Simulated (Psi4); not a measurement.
**SiClOF2 (SMILES [O][Si](F)(F)Cl) at UHSE06/def2-SVP**

Aim: the vertical doublet–quartet gap of SiClOF2 at UHSE06/def2-SVP, from 2 runs. The job is set up through a Python script.

The results are computed with Psi4 1.11.

5 further runs of the same task are left out: 4 that didn't finish, 1 set aside as unsound or not needed.

### 1 The structure to begin with

The species is SiClOF2 (5 atoms), meant as a doublet with charge 0. SMILES: `[O][Si](F)(F)Cl`. The coordinates come from a PBE0-D4/def2-TZVP relaxation.

Bond lengths: O1–Si2 1.641 Å, Si2–F3 1.569 Å, Si2–F4 1.569 Å, Si2–Cl5 2.005 Å. Angles: O1–Si2–F3 112.3°, O1–Si2–F4 112.3°, O1–Si2–Cl5 102.8°, F3–Si2–F4 106.3°, F3–Si2–Cl5 111.7°, F4–Si2–Cl5 111.7°.

### 2 Energy and gradient at UHSE06/def2-SVP

File calc.py:

```python
import psi4

psi4.set_memory('2200 MB')
psi4.set_num_threads(1)
psi4.set_output_file('output.dat', False)

m = psi4.geometry("""
0 2
O
Si 1 1.641182
F 2 1.569163 1 112.25019
F 2 1.568974 3 106.34931 1 123.1188
Cl 2 2.00531 4 111.69319 3 -122.08272
symmetry c1
""")

options = {'basis': 'def2-SVP', 'reference': 'uks', 'puream': True, 'e_convergence': 1e-09, 'd_convergence': 1e-08, 'scf_type': 'pk', 'dft_radial_points': 99, 'dft_spherical_points': 590, 'maxiter': 100}
psi4.set_options(options)

result, w = psi4.gradient('hse06', return_wfn=True)
psi4.oeprop(w, 'MAYER_INDICES', 'MULLIKEN_CHARGES', 'QUADRUPOLE', title='HSE06')
print('gradient / Eh bohr^-1')
print(result.np.round(6))
print(f'energy = {w.energy():.10f} Eh')
for k, v in sorted(psi4.core.scalar_variables().items()):
    print(f'{k:45s} {v:18.10f}')
```

Launch:

```sh
$ python calc.py
```

output.dat:

```text
[...]
  Running in c1 symmetry.
[...]
  Nuclear repulsion =  309.297084517548797
[...]
  Multiplicity = 2
[...]
  Nalpha       = 29
  Nbeta        = 28
[...]
    Number of basis functions: 78
[...]
   @UKS iter   1: -1023.32556940267318    4.69433e-02   1.16826e-02 DIIS/ADIIS
[...]
   @UKS iter  16: -1023.79389409113696   -4.09273e-12   8.86935e-09 DIIS
[...]
   @S^2 Observed:                7.528767230E-01
[...]
    Orbital Energies [Eh]
    ---------------------
    Alpha Occupied:
       1A   -101.711057     2A    -66.382244     3A    -24.790179
       4A    -24.790107     5A    -19.288534     6A     -9.557678
       7A     -7.294741     8A     -7.289097     9A     -7.287812
      10A     -5.454923    11A     -3.793595    12A     -3.793290
      13A     -3.792132    14A     -1.238501    15A     -1.215578
      16A     -1.034862    17A     -0.880960    18A     -0.593416
      19A     -0.532632    20A     -0.519357    21A     -0.504597
      22A     -0.475202    23A     -0.469270    24A     -0.455282
      25A     -0.442866    26A     -0.422529    27A     -0.388359
      28A     -0.368233    29A     -0.365130
    Alpha Virtual:
[...]
  @UKS Final Energy: -1023.79389409113696
   => Energetics <=
    Nuclear Repulsion Energy =            309.2970845175487966
    One-Electron Energy =               -2033.5635071895849251
    Two-Electron Energy =                 760.5928399531624109
    DFT Exchange-Correlation Energy =     -60.1203113722630746
    Empirical Dispersion Energy =           0.0000000000000000
    VV10 Nonlocal Energy =                  0.0000000000000000
    Total Energy =                      -1023.7938940911369627
[...]
  -Total Gradient:
     Atom            X                  Y                   Z
    ------   -----------------  -----------------  -----------------
       1       -0.000401267875    -0.000232710914     0.011813658537
       2       -0.010841854702    -0.006145543021     0.006793367425
       3       -0.000336623888     0.020204949743    -0.008471007420
       4        0.017498634813    -0.010385398180    -0.008533795060
       5       -0.005911198408    -0.003433296583    -0.001514642582
[...]
 Multipole Moments:
 ------------------------------------------------------------------------------------
     Multipole            Electronic (a.u.)      Nuclear  (a.u.)        Total (a.u.)
 ------------------------------------------------------------------------------------
 L = 1.  Multiply by 2.5417464519 to convert [e a0] to [Debye]
 Dipole X            :         -0.3201790            0.4763844            0.1562053
 Dipole Y            :         -0.1855907            0.2766153            0.0910246
 Dipole Z            :          1.4273146           -1.2539002            0.1734144
 Magnitude           :                                                    0.2505158
 L = 2.  Multiply by 1.3450342976 to convert [e a0^2] to [Debye ang]
 Quadrupole XX       :       -234.7966047          205.8378602          -28.9587444
 Quadrupole XY       :        -59.7687821           60.6140998            0.8453177
[...]
  Mulliken Charges: (a.u.)
   Center  Symbol    Alpha    Beta     Spin     Total
       1     O     4.59676  3.65391  0.94285 -0.25067
       2    SI     6.47667  6.50065 -0.02398  1.02269
       3     F     4.64932  4.64567  0.00364 -0.29499
       4     F     4.64926  4.64561  0.00365 -0.29488
       5    CL     8.62799  8.55415  0.07384 -0.18215
   Total alpha = 29.00000, Total beta = 28.00000, Total charge =  0.00000
  Mayer Bond Indices:
  Total Bond Index:
[...]
```

The script printed:

```text
gradient / Eh bohr^-1
[[-0.000401 -0.000233  0.011814]
 [-0.010842 -0.006146  0.006793]
 [-0.000337  0.020205 -0.008471]
 [ 0.017499 -0.010385 -0.008534]
 [-0.005911 -0.003433 -0.001515]]
energy = -1023.7938940911 Eh
CURRENT ENERGY                                  -1023.7938940911
CURRENT REFERENCE ENERGY                        -1023.7938940911
DD SOLVATION ENERGY                                 0.0000000000
DFT FUNCTIONAL TOTAL ENERGY                     -1023.7938940911
DFT TOTAL ENERGY                                -1023.7938940911
DFT VV10 ENERGY                                     0.0000000000
DFT XC ENERGY                                     -60.1203113723
GRID ELECTRONS ALPHA                               28.9999980890
GRID ELECTRONS BETA                                27.9999980862
GRID ELECTRONS TOTAL                               56.9999961751
NUCLEAR REPULSION ENERGY                          309.2970845175
ONE-ELECTRON ENERGY                             -2033.5635071896
PCM POLARIZATION ENERGY                             0.0000000000
PE ENERGY                                           0.0000000000
SCF ITERATION ENERGY                            -1023.7938940911
SCF ITERATIONS                                     16.0000000000
SCF TOTAL ENERGY                                -1023.7938940911
TWO-ELECTRON ENERGY                               760.5928399532
XC GRID RADIAL POINTS                              99.0000000000
XC GRID SPHERICAL POINTS                          590.0000000000
XC GRID TOTAL POINTS                           277245.0000000000
```

Wall time 44 s (1 thread of AMD EPYC 7R43 (Zen 3), shared host); peak memory 0.78 GiB.

### 3 The quartet

File clf2osi.xyz:

```xyz
5
ClF2OSi
O     -0.173100     0.048700     1.622400
Si     0.071000    -0.092200     0.005600
F     -0.374600    -1.493300    -0.542700
F      1.581700     0.074400    -0.383900
Cl    -1.055100     1.388700    -0.742800
```

File run.py:

```python
import psi4

psi4.set_memory('2200 MB')
psi4.set_num_threads(1)
psi4.core.set_output_file('run.log', False)

with open('clf2osi.xyz') as f:
    atoms = ''.join(f.readlines()[2:])
m = psi4.geometry('0 4\n' + atoms + 'symmetry c1')

psi4.set_options({
    'basis': 'def2-SVP',
    'reference': 'uks',
    'puream': True,
    'e_convergence': 1e-09,
    'd_convergence': 1e-08,
    'scf_type': 'pk',
    'dft_radial_points': 99,
    'dft_spherical_points': 590,
    'maxiter': 100,
})

E = psi4.gradient('HSE06')
print('gradient / Eh bohr^-1')
print(E.np.round(6))
```

Launch:

```sh
$ python run.py
```

run.log, shortened:

```text
[...]
  Running in c1 symmetry.
[...]
  Nuclear repulsion =  309.297036644550076
[...]
  Multiplicity = 4
[...]
  Nalpha       = 30
  Nbeta        = 27
[...]
    Number of basis functions: 78
[...]
   @UKS iter   1: -1022.69439161473031    6.78120e-01   1.38637e-02 ADIIS/DIIS
[...]
   @UKS iter  21: -1023.47298893028858   -6.82121e-13   7.57215e-09 DIIS
[...]
   @S^2 Observed:                3.759106757E+00
[...]
  @UKS Final Energy: -1023.47298893028858
   => Energetics <=
    Nuclear Repulsion Energy =            309.2970366445500758
    One-Electron Energy =               -2033.3313994533091318
    Two-Electron Energy =                 760.6609523814612430
    DFT Exchange-Correlation Energy =     -60.0995785029908873
    Empirical Dispersion Energy =           0.0000000000000000
    VV10 Nonlocal Energy =                  0.0000000000000000
    Total Energy =                      -1023.4729889302885795
[...]
 Multipole Moments:
 ------------------------------------------------------------------------------------
     Multipole            Electronic (a.u.)      Nuclear  (a.u.)        Total (a.u.)
 ------------------------------------------------------------------------------------
 L = 1.  Multiply by 2.5417464519 to convert [e a0] to [Debye]
 Dipole X            :         -0.0113062           -0.5221094           -0.5334156
 Dipole Y            :          0.1071927            0.5355367            0.6427294
 Dipole Z            :         -0.9179117            1.1473129            0.2294012
 Magnitude           :                                                    0.8661745
[...]
  -Total Gradient:
     Atom            X                  Y                   Z
    ------   -----------------  -----------------  -----------------
       1        0.019223433084    -0.012844282108    -0.110022581600
       2       -0.048456970484     0.055495379341     0.050759120002
       3        0.014694132670     0.059923501796     0.013813448670
       4       -0.062880497576    -0.002134579919     0.007567706550
       5        0.077433257823    -0.100445220453     0.037821396438
[...]
```

On the terminal:

```text
gradient / Eh bohr^-1
[[ 0.019223 -0.012844 -0.110023]
 [-0.048457  0.055495  0.050759]
 [ 0.014694  0.059924  0.013813]
 [-0.06288  -0.002135  0.007568]
 [ 0.077433 -0.100445  0.037821]]
```

Wall time 53 s (1 thread of AMD EPYC 7R43 (Zen 3), shared host); peak memory 0.78 GiB.

### 4 Results

At UHSE06/def2-SVP:

```
                                        quantity           value
                           doublet: total energy  -1023.79389 Eh
                          doublet: dipole moment          0.64 D
     doublet: HOMO energy (highest over α and β)        -9.61 eV
      doublet: LUMO energy (lowest over α and β)        -6.00 eV
                                   doublet: ⟨S²⟩           0.753
               doublet: largest force on an atom      1.135 eV/Å
                           quartet: total energy  -1023.47299 Eh
                          quartet: dipole moment          2.20 D
     quartet: HOMO energy (highest over α and β)        -0.98 eV
                                   quartet: ⟨S²⟩           3.759
               quartet: largest force on an atom      6.806 eV/Å
vertical energy of the quartet above the doublet        8.732 eV
```

What this shows: At this shape the quartet lies 8.73 eV (201 kcal/mol) above the doublet. The largest force (doublet) is 1.13 eV/Å: the shape isn't a stationary point for this species at this level. Mulliken charges (doublet) run from -0.29 on F3 to +1.02 on Si2; they depend strongly on the basis.
